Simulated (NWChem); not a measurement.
## Correlation energy of cyclopentadiene (C₅H₆)

```
C
H 1 1.1074
H 1 1.1074 2 105.55
C 1 1.5048 2 112.02 3 -122.16
C 4 1.3529 1 109.05 2 -120.80
H 4 1.0910 5 126.77 1 180.00
H 5 1.0919 4 126.18 6 0.00
C 5 1.4700 7 124.58 4 180.00
C 8 1.3529 5 109.25 7 180.00
H 9 1.0910 8 126.77 5 180.00
H 8 1.0919 9 126.18 10 0.00
```
Charge 0, spin multiplicity 1.

The numbers come from NWChem runs, not from measurements. Structure: optimised with B3LYP/def2-SVP, a minimum by its harmonic frequencies. It is one conformer; others weren't searched.

Basis set: cc-pVDZ. Each correlation energy counts from its own Hartree-Fock reference.

The correlated methods keep 5 core orbitals frozen. No row is a measurement; the coupled-cluster row has its own basis-set and correlation limits.

| method | correlation energy (mHa) |
|---|---|
| RI-MP2 | -665.2 |
| MP2 | -665.4 |
| SCS-MP2 | [?] |
| CCSD | [?] |
| CR-CCSD[T] | -729.8 |
| CR-CCSD(T) | [?] |

Problem. Some entries are withheld; supply them.

Solution. 
- SCS-MP2, correlation energy (mHa): -654.1
- CCSD, correlation energy (mHa): -709.4
- CR-CCSD(T), correlation energy (mHa): -729.3
